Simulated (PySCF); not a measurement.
**C6H7N (4-methylpyridine) at 6 levels**

We compute a comparison of 6 runs (HF/STO-3G, HF/3-21G, B2PLYP/6-31G*, B3LYP/6-31G*, wB97M-V/6-31G*, SCS-MP2/6-31G*) of C6H7N (4-methylpyridine). 

The results are computed with PySCF 2.14.0.

1 further run of the same task is left out (set aside as unsound or not needed).

## (1) The structure to begin with

C6H7N has 14 atoms, charge 0, and is taken as a singlet. As SMILES, `Cc1ccncc1`. Geometry: relaxed at GFN2-xTB.

Bond lengths: C1–C2 1.496 Å, C2–C3 1.390 Å, C3–C4 1.385 Å, C4–N5 1.322 Å, N5–C6 1.323 Å, C2–C7 1.391 Å, C6–C7 1.385 Å, C1–H8 1.088 Å, C1–H9 1.091 Å, C1–H10 1.088 Å, C3–H11 1.080 Å, C4–H12 1.083 Å, C6–H13 1.082 Å, C7–H14 1.080 Å. Some angles: C1–C2–C3 121.4°, C1–C2–C7 121.3°, C3–C2–C7 117.3°, C2–C3–C4 119.0°, C3–C4–N5 123.6°, C4–N5–C6 117.6°, N5–C6–C7 123.5°, C2–C7–C6 119.0°, C2–C1–H8 110.9°, C2–C1–H9 109.7°.

## (2) The energy at HF/STO-3G (run 1)

File start.xyz:

```xyz
14
C6H7N
C      0.544180    -1.233340     1.487390
C      0.149110    -0.318040     0.372170
C     -0.658060    -0.755690    -0.672020
C     -1.011360     0.139740    -1.668400
N     -0.622080     1.402610    -1.687380
C      0.146140     1.822260    -0.695990
C      0.556940     1.011880     0.348860
H      0.605320    -2.262700     1.141520
H     -0.202550    -1.187990     2.281110
H      1.502450    -0.939760     1.909640
H     -1.003980    -1.778080    -0.707690
H     -1.637270    -0.168400    -2.496210
H      0.445240     2.861380    -0.746300
H      1.185920     1.406120     1.133310
```

File job.py:

```python
from pyscf import gto, scf

mol = gto.M(
    atom='start.xyz',
    basis='sto-3g',
    charge=0,
    max_memory=1860,
    spin=0,
    verbose=3,
)

calc0 = scf.RHF(mol)
calc0.conv_tol = 1e-10
calc0.kernel()
if not calc0.converged:
    calc0 = calc0.newton().run(calc0.mo_coeff, calc0.mo_occ)

e_final = calc0.e_tot
print('E(%s) = %.9f' % ('HF', e_final))
```

Launch:

```bash
$ OMP_NUM_THREADS=1 python job.py
```

Output:

```text
converged SCF energy = -282.220572930054
E(HF) = -282.220572930
```

Run time: 2.2 s. Hardware: 1 thread of Intel Xeon at 2.70GHz, shared host; peak memory 0.1 GiB.

## (3) The energy at HF/3-21G (run 2)

File job.py:

```python
from pyscf import gto

mol = gto.M(
    atom='''
C      1.028351    -2.330675     2.810760
C      0.281777    -0.601008     0.703299
C     -1.243553    -1.428047    -1.269934
C     -1.911193     0.264070    -3.152819
N     -1.175561     2.650549    -3.188686
C      0.276165     3.443572    -1.315230
C      1.052464     1.912176     0.659250
H      1.143889    -4.275883     2.157160
H     -0.382764    -2.244976     4.310673
H      2.839219    -1.775889     3.608697
H     -1.897247    -3.360084    -1.337340
H     -3.093992    -0.318230    -4.717153
H      0.841382     5.407225    -1.410303
H      2.241064     2.657182     2.141646
''',
    max_memory=1860,
    basis='3-21g',
    spin=0,
    verbose=3,
    unit='bohr',
)

mf = mol.RHF()
mf.conv_tol = 1e-10
mf.kernel()
if not mf.converged:
    mf = mf.newton().run(mf.mo_coeff, mf.mo_occ)

energy = mf.e_tot
print('E = %.10f Eh' % energy)
```

Launch:

```bash
$ OMP_NUM_THREADS=1 python job.py
```

Output:

```text
converged SCF energy = -284.133427701563
E = -284.1334277016 Eh
```

It took 3 s on 1 thread of Intel Xeon at 2.70GHz, shared host; peak memory 0.15 GiB.

Runs 3 to 5 aren't shown in full; the table further down has their settings and results.

## (4) A single-point energy at SCS-MP2/6-31G(d) (spherical functions) (run 6)

File input.py:

```python
# 4-methylpyridine
from pyscf import gto, mp

mol = gto.Mole()
mol.atom = '''
C    0.544180  -1.233340   1.487390
C    0.149110  -0.318040   0.372170
C   -0.658060  -0.755690  -0.672020
C   -1.011360   0.139740  -1.668400
N   -0.622080   1.402610  -1.687380
C    0.146140   1.822260  -0.695990
C    0.556940   1.011880   0.348860
H    0.605320  -2.262700   1.141520
H   -0.202550  -1.187990   2.281110
H    1.502450  -0.939760   1.909640
H   -1.003980  -1.778080  -0.707690
H   -1.637270  -0.168400  -2.496210
H    0.445240   2.861380  -0.746300
H    1.185920   1.406120   1.133310
'''
mol.charge = 0
mol.basis = '6-31g*'
mol.verbose = 3
mol.max_memory = 1860
mol.build()

mf = mol.RHF()
mf.conv_tol = 1e-10
mf.kernel()
if not mf.converged:
    mf = mf.newton().run(mf.mo_coeff, mf.mo_occ)

pt = mp.MP2(mf, frozen=7).run()
etot = mf.e_tot + 1.2 * pt.e_corr_os + pt.e_corr_ss / 3
print(f'total energy: {etot:.8f} hartree')
```

Launch:

```bash
$ OMP_NUM_THREADS=1 python input.py
```

Output:

```text
converged SCF energy = -285.733398765244
E(RMP2) = -286.641162011669  E_corr = -0.90776324642524
E(SCS-RMP2) = -286.61349553102  E_corr = -0.880096765776497
total energy: -286.61349553 hartree
```

Wall time 5.7 s (1 thread of Intel Xeon at 2.70GHz, shared host); peak memory 0.36 GiB.

## (5) All runs side by side

```csv
run,level,frozen core orbitals,integration grid,energy (Eh),dipole moment (D) of the reference,HOMO energy (eV),LUMO energy (eV),wall time
1,HF/STO-3G,–,–,-282.220573,2.37,-8.15,6.80,2.2 s
2,HF/3-21G,–,–,-284.133428,2.84,-9.58,3.66,3 s
3,B2PLYP/6-31G* (spherical functions),7,5,-287.269052,2.63,-8.00,1.24,60 s
4,B3LYP/6-31G* (spherical functions),–,5,-287.596851,2.58,-6.68,-0.37,48 s
5,wB97M-V/6-31G* (spherical functions),–,5,-287.472773,2.59,-9.38,1.95,7.3 min
6,SCS-MP2/6-31G* (spherical functions),7,–,-286.613496,2.70,-9.30,3.56,5.7 s
```

## (6) Summary of results

| quantity | value |
| --- | --- |
| run 6: total energy | -286.61350 Eh |
| run 6: dipole moment (Hartree–Fock density) | 2.70 D |
| run 6: HOMO energy (Hartree–Fock orbitals) | -9.30 eV |
| run 6: LUMO energy (Hartree–Fock orbitals) | 3.56 eV |
| run 6: HOMO–LUMO gap (Hartree–Fock orbitals) | 12.86 eV |
| run 6: correlation energy (7 core orbitals frozen) | -880.1 mEh |

In words: Over runs 1, 2, 3, 4, 5 the dipole moment (its size) runs from 2.37 D (HF/STO-3G) to 2.84 D (HF/3-21G). Over runs 1, 2, 3, 4, 5 the HOMO–LUMO gap runs from 6.31 eV (B3LYP/6-31G*) to 14.95 eV (HF/STO-3G). The two ends differ in method and basis. Totals of different functionals can't be ranked against each other. In run 1 the basis is minimal, so the values are rough. All runs together took 9.3 min, the longest 7.3 min.
